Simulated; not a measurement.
# Cs2InPd: a trial structure relaxed

Where does this trial cell of Cs2InPd go when cell and atoms are let free?

Computed with an electronic-structure code (DFT PBE, scalar-relativistic, plane waves, PAW, unless a step's input says otherwise).

**1. The structure to begin with**

It takes space group P4mm (No. 99, tetragonal). Conventional cell: a = 4.189 Å, b = 4.189 Å, c = 8.239 Å, α = 90.00°, β = 90.00°, γ = 90.00°. Cs (site symmetry 4mm) is surrounded by 1 Pd at 2.63 Å. Cs (site symmetry 4mm) has 4 Pd at 3.10 Å and 4 In at 3.15 Å as nearest neighbours. In (site symmetry 4mm) is surrounded by 1 Pd at 2.01 Å. Around Pd (site symmetry 4mm) lie 1 In at 2.01 Å.

Structure file:

```
Cs In Pd
1.0
     4.18949    0.00000    0.00000
     0.00000    4.18949    0.00000
     0.00000    0.00000    8.23933
Cs In Pd
2 1 1
Direct
  0.00000 0.00000 0.90277
  0.50000 0.50000 0.47144
  0.00000 0.00000 0.33988
  0.00000 0.00000 0.58348
```

The cell is invented: random cell by space group and Wyckoff sites (P4mm, No. 99). The dimensions are guesses.

**2. A first look at the guess**

Input file input.yaml:

```yaml
crystal:
  lattice:
    - [4.18949328, 0.0, 0.0]
    - [0.0, 4.18949328, 0.0]
    - [0.0, 0.0, 8.23933406]
  atoms:
    - { symbol: Cs, position: [0.0, 0.0, 0.90277023] }
    - { symbol: Cs, position: [0.5, 0.5, 0.47144298] }
    - { symbol: In, position: [0.0, 0.0, 0.3398761] }
    - { symbol: Pd, position: [0.0, 0.0, 0.58347594] }
basis:
  ecutwfc: 420
kpoints:
  mp_grid: { grid: [4, 4, 2] }
hamiltonian:
  xc: pbe
scf:
  occupations: { method: gaussian, width: 0.1 }
  lower_state_search: "off"
output:
  forces: true
  stress: true
  eigenvalues: true
```

Run with:

```sh
dft run input.yaml --threads 1 --pin off --max-ram 2560MiB --backend cpu --events-out ev --progress --plain --runs-dir out
```

Log, cut to the lines that bear on the results:

```text
Warning: RAYON_NUM_THREADS=1 ignored (pool sized by the plan → 1); use --threads N
[...]
Pseudopotentials: kind: paw
Pseudopotential: Cs, paw, valence charge 9, recommended cutoff 420 eV (normal), Cs.paw
Pseudopotential: In, paw, valence charge 13, recommended cutoff 420 eV (normal), In.paw
Pseudopotential: Pd, paw, valence charge 18, recommended cutoff 420 eV (normal), Pd.paw
Functional definition: PBE
[...]
Crystal: 4 atoms, lattice volume = 144.616 Å³
Basis set: ecut = 420 eV, 2783 PW (Γ), exchange–correlation on 60×60×120 points (8 copies of the dense FFT grid, shifted against one another)
Bands: 30, of which v1, the nominal top of the filled ones, is band 25 counted from 1 (24 counted from 0)
[...]
SCF converged after 11 iterations
Free energy (F): -23906.251995 eV
[...]
E sigma→0 (E₀):  -23906.240987 eV
Entropy (-TS):   -0.022015 eV (-5.504 meV/atom)
Fermi energy:    8.735252 eV
[...]
--- Forces (eV/Å), atoms counted from 1 ---
  atom   1  Cs     0.00000000     0.00000000     1.64217550
  atom   2  Cs     0.00000000    -0.00000000     0.43776885
  atom   3  In    -0.00000000     0.00000000   -17.06343964
  atom   4  Pd     0.00000000     0.00000000    14.98355223
[...]
--- Stress (GPa, compression-positive) ---
       11.284888      -0.000000       0.000000
       -0.000000      11.284888      -0.000000
        0.000000      -0.000000      44.593626
  P = ⅓ Tr σ = 22.3878 GPa (223.878 kbar)
--- Band table (eV; the first three rows and the last of 12) ---
[...]
```

Run time: 4.8 s. Hardware: 1 thread of Arm Neoverse V2, shared host; peak memory 0.36 GiB.

The probe gives pressure 22.4 GPa, largest force 17.06 eV/Å, gap on this mesh none (metal). A guess like this is first relaxed loosely on the coarse mesh.

(Part 1 of 3 ends here.)
